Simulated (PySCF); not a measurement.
# C₄H₄F₂N₂O₂: a tour of settings, part 2 of 2

PySCF 2.14.0. Atoms count from 0.

## 6. Indirect couplings: HSE06/def2-SVPD

The job: settings as JSON, then the geometry in Å.

```
{"job": {"kind": "j", "xc": "HSE06", "basis": "def2-SVPD"}, "charge": 0, "multiplicity": 1}
O      2.592587     0.321201    -1.274329
C      2.315187    -0.314644    -0.066547
C      0.891264    -0.173082     0.335923
N     -0.102097     0.094397    -0.460633
C     -1.170959     0.085465     0.376624
C     -2.580219     0.339127    -0.049993
F     -2.679799     1.506185    -0.719850
F     -3.005741    -0.630432    -0.891026
N     -0.851588    -0.177823     1.612451
O      0.489634    -0.347728     1.598471
H      1.850448     0.193338    -1.879536
H      2.961173     0.128068     0.697905
H      2.543575    -1.394573    -0.120975
H     -3.254143     0.370030     0.819350
```

With the program's defaults for keys left out, this is: HSE06/def2-SVPD indirect spin-spin coupling, non-relativistic, gas phase.

Log:

```text
coarse grid: 13296 points
cycle   1  E = -613.1615112578  dE =  1.930e+00  |g| = 9.113e-01  |ddm| = 5.544e+00
cycle   2  E = -612.9221840484  dE =  2.393e-01  |g| = 1.466e+00  |ddm| = 2.732e+00
cycle   3  E = -613.3128750977  dE = -3.907e-01  |g| = 9.351e-02  |ddm| = 1.688e+00
cycle   4  E = -613.3140248818  dE = -1.150e-03  |g| = 5.092e-02  |ddm| = 1.651e-01
cycle   5  E = -613.3144537133  dE = -4.288e-04  |g| = 2.284e-02  |ddm| = 8.058e-02
cycle   6  E = -613.3145638389  dE = -1.101e-04  |g| = 7.156e-03  |ddm| = 3.652e-02
cycle   7  E = -613.3145744363  dE = -1.060e-05  |g| = 1.972e-03  |ddm| = 1.201e-02
cycle   8  E = -613.3145751626  dE = -7.263e-07  |g| = 5.791e-04  |ddm| = 3.175e-03
final grid: 133928 points
cycle   9  E = -613.4059230734  dE = -3.860e-05  |g| = 1.266e-02  |ddm| = 1.131e-01
cycle  10  E = -613.4058847643  dE =  3.831e-05  |g| = 1.967e-02  |ddm| = 3.143e-02
cycle  11  E = -613.4059493703  dE = -6.461e-05  |g| = 2.144e-03  |ddm| = 2.113e-02
cycle  12  E = -613.4059503551  dE = -9.848e-07  |g| = 4.082e-04  |ddm| = 3.028e-03
cycle  13  E = -613.4059503816  dE = -2.654e-08  |g| = 1.879e-04  |ddm| = 6.592e-04
cycle  14  E = -613.4059503885  dE = -6.917e-09  |g| = 7.252e-05  |ddm| = 3.293e-04
cycle  15  E = -613.4059503896  dE = -1.104e-09  |g| = 2.064e-05  |ddm| = 1.151e-04
cycle  16  E = -613.4059503897  dE = -9.300e-11  |g| = 4.867e-06  |ddm| = 2.752e-05
converged SCF energy = -613.4059503897

Indirect spin-spin couplings (Hz)
  i      j    bonds     total        FC       PSO       DSO        SD
  0 O   10 H    1    -94.871   -85.408    -9.053    -0.409         -
  0 O   11 H    2    -11.022   -10.282    -0.848     0.107         -
  0 O   12 H    2     -5.623    -5.130    -0.653     0.160         -
  1 C    6 F    5      0.393     0.454     0.094    -0.147    -0.007
  1 C    7 F    5      0.516     0.576     0.090    -0.142    -0.008
  1 C   10 H    2     -5.292    -5.364     0.571    -0.499         -
  1 C   11 H    1    186.113   185.030     0.022     1.060         -
  1 C   12 H    1    180.476   179.330     0.082     1.063         -
  1 C   13 H    5      0.225     0.303     0.178    -0.256         -
  2 C    6 F    4     -3.341    -3.359     0.001    -0.189     0.206
  2 C    7 F    4     -4.025    -3.991    -0.056    -0.188     0.211
  2 C   10 H    3      5.183     5.283    -0.476     0.376         -
  2 C   11 H    2    -13.036   -12.999    -0.225     0.189         -
  2 C   12 H    2    -10.962   -11.043    -0.160     0.241         -
  3 N    6 F    3     -0.681    -1.398     0.665    -0.059     0.111
  3 N    7 F    3      0.346    -0.495     0.695    -0.040     0.186
  3 N   10 H    4      0.715     0.734     0.283    -0.302         -
  3 N   11 H    3     -3.026    -3.149    -0.032     0.155         -
  3 N   12 H    3     -2.272    -2.354     0.011     0.071         -
  3 N   13 H    3     -2.912    -3.016    -0.059     0.163         -
  4 C    6 F    2     57.925    58.050    -1.543     0.256     1.162
  4 C    7 F    2     55.013    55.709    -1.966     0.262     1.008
  4 C   11 H    4     -1.642    -1.457     0.127    -0.311         -
  4 C   12 H    4     -3.120    -2.978     0.109    -0.251         -
  4 C   13 H    2      2.458     2.597    -0.373     0.234         -
  5 C    6 F    1   -359.984  -361.171    -9.854     1.159     9.882
  5 C    7 F    1   -358.777  -361.284    -8.840     1.158    10.188
  5 C   11 H    5      0.332     0.394     0.149    -0.211         -
  5 C   12 H    5      0.227     0.278     0.124    -0.175         -
  5 C   13 H    1    224.762   223.972    -0.747     1.538         -
  6 F    7 F    2    598.740   396.015   127.006    -0.415    76.133
  6 F    8 N    3    -10.888   -11.120    -0.911     0.079     1.064
  6 F    9 O    4     -2.761    -3.001    -0.579     0.148     0.671
  6 F   11 H    6     -0.917    -0.667     0.437    -0.646    -0.041
  6 F   12 H    6     -1.166    -0.892     0.513    -0.762    -0.025
  6 F   13 H    2     69.729    72.752     0.945    -0.792    -3.176
  7 F    8 N    3    -11.656   -11.855    -0.955     0.059     1.095
  7 F    9 O    4     -3.533    -4.003    -0.482     0.141     0.811
  7 F   11 H    6     -0.950    -0.645     0.576    -0.841    -0.040
  7 F   12 H    6     -1.494    -1.320     0.222    -0.375    -0.021
  7 F   13 H    2     70.805    73.875     0.923    -0.773    -3.220
  8 N   11 H    4     -0.732    -0.862    -0.001     0.132         -
  8 N   12 H    4     -1.568    -1.659    -0.036     0.127         -
  8 N   13 H    3     -0.438    -0.530     0.224    -0.132         -
  9 O   10 H    4      0.350     0.170     0.014     0.166         -
  9 O   11 H    3     -1.184    -1.259     0.176    -0.101         -
  9 O   12 H    3     -1.505    -1.584     0.078     0.001         -
  9 O   13 H    4      0.435     0.293    -0.011     0.153         -
 10 H   11 H    3      9.057    10.123     3.233    -4.299         -
 10 H   12 H    3     -0.929    -0.477     1.228    -1.680         -
 10 H   13 H    7     -0.191     0.006     0.522    -0.719         -
 11 H   12 H    2    -17.920   -17.518     1.465    -1.867         -
 11 H   13 H    6     -0.247     0.011     0.660    -0.918         -
 12 H   13 H    6     -0.300    -0.040     0.665    -0.926         -
```

Run time: 3.3 min. Hardware: 1 thread, shared host.

The basis is not made for couplings: without tight functions at the nuclei these values are rough.


```
   pair  bonds  J (Hz)  Fermi contact (Hz)  dihedral (°)
  C5–F6      1  -359.4              -361.2             –
 C5–H13      1   224.8               224.0             –
 C1–H11      1   183.3               182.2             –
 O0–H10      1   -94.9               -85.4             –
  F6–F7      2   598.7               396.0             –
 F6–H13      2    70.3                73.3             –
  C4–F6      2    56.5                56.9             –
H11–H12      2   -17.9               -17.5             –
 C2–H11      2   -12.0               -12.0             –
 O0–H11      2    -8.3                -7.7             –
 C1–H10      2    -5.3                -5.4             –
 C4–H13      2     2.5                 2.6             –
  F6–N8      3   -11.3               -11.5           127
 C2–H10      3     5.2                 5.3           -39
H10–H11      3     4.1                 4.8             –
 N3–H13      3    -2.9                -3.0          -175
 N3–H11      3    -2.6                -2.8             –
 O9–H11      3    -1.3                -1.4             –
  C2–F6      4    -3.7                -3.7             –
  F6–O9      4    -3.1                -3.5             –
 C4–H11      4    -2.4                -2.2             –
 N8–H11      4    -1.1                -1.3             –
```

The spin-dipole term was solved for some atoms only; pairs without it lack that part.

The response was solved for the nuclei of F, H alone, so couplings that need other nuclei can be missing.

Quadrupole couplings from the field gradients of the same density:

```
atom  isotope  eQq/h (MHz)     η
  O0      17O         10.9  0.93
  O9      17O       -9.896  0.11
  N8      14N       -5.313  0.96
  N3      14N       -3.899  0.07
```

Joined with the shifts from before (PBE0/pcSseg-1, scaled to CDCl3 for protons on carbon, raw for the others), the couplings predict the line list below for 600 MHz.

1H NMR δ 6.87 (t, J = 70.3 Hz, 1H), 5.15 (t, J = 1.1 Hz, 2H), 2.02 (br s, 1H). The letters are first-order; like nuclei with unlike couplings give more lines.

## 7. Run by run: NMR shifts

Shifts (ppm) of some atoms, chosen among heavy atoms and hydrogens apart, means over like atoms, with basis size and wall time:

```
                     run     C2   H13   H10     O9     N8     N3      F6  functions  time
           PBE0/pcSseg-1  190.7  7.17  2.02  403.5  404.4  272.0  -137.1        190  79 s
PBE0/pcSseg-1 in benzene  192.3  7.30  2.22  405.5  401.7  270.3  -138.4        190  75 s
```

## 8. Run by run: electronic excitations

Excitations and ground-state properties, with basis size and wall time:

```
             run  lowest singlet (eV)  brightest (eV)      f  gap (eV)  α (Å³)  μ (D)  functions     time
  PBE0/def2-SVPD                 6.01            7.02  0.111      7.28   10.07   1.84        244    2 min
revPBE/6-31++G**                 4.75            7.83  0.072      4.66   10.28   1.76        204  3.4 min
```

## 9. Summary of results

This closing draws on all 2 parts.

| quantity | value |
| --- | --- |
| 13C shifts against TMS (PBE0/pcSseg-1) | 190.7, 170.8, 114.4, 61.4 ppm |
| 1H shifts against TMS (PBE0/pcSseg-1, means over atoms taken as alike) | 7.17, 5.35, 2.02 ppm |
| 17O shifts against H2O (PBE0/pcSseg-1) | 403.5, 14.7 ppm |
| 15N shifts against NH3 (PBE0/pcSseg-1) | 404.4, 272.0 ppm |
| 19F shifts against CFCl3 (PBE0/pcSseg-1, means over atoms taken as alike) | -137.1 ppm |
| lowest singlet (PBE0/def2-SVPD) | 6.01 eV (206 nm), f = 0.003 |
| brightest single state of those computed | state 3, 7.02 eV, f = 0.111 |
| lowest triplet | 4.56 eV |
| largest coupling of the table (HSE06/def2-SVPD) | 2J(F,F) F6–F7, 598.7 Hz |
| range of the shift of N8 | 401.7 to 404.4 ppm |
| range of the lowest singlet | 4.75 to 6.01 eV |

In words: Single values in the summary come from the first run of each kind that ended normally (PBE0/pcSseg-1; PBE0/def2-SVPD; HSE06/def2-SVPD), which need not be the best level. NICS(1)zz of -27 ppm above the planar ring from C2 marks a diatropic (aromatic) ring current. The lowest singlet, at 6.01 eV, is HOMO−2→LUMO 0.47, HOMO−1→LUMO 0.30 and is weak; of the 6 states computed, the strongest absorption comes from state 3 at 7.02 eV. The lowest triplet lies 1.45 eV below the lowest singlet (triplets in Tamm-Dancoff, singlets in full TDDFT). In the run at HSE06/def2-SVPD, the largest coupling of the table is F6–F7, 598.7 Hz, of which the Fermi-contact term gives 396.0 Hz. Couplings across rotatable bonds belong to this one conformer; where others are populated, the observed values are averages. Density functionals describe couplings to fluorine poorly, F–F couplings above all, so those rows are rough. Across the 2 runs the shift of N8 moves most, between 401.7 (PBE0/pcSseg-1 in benzene) and 404.4 ppm (PBE0/pcSseg-1). The lowest singlet runs from 4.75 eV (revPBE/6-31++G**) to 6.01 eV (PBE0/def2-SVPD), while the orbital gap spans 4.66 to 7.28 eV. The lowest state need not be the same one in every run. The runs solved for a few states only, so the brightest column depends on that window. Couplings from bases without tight functions are rough.
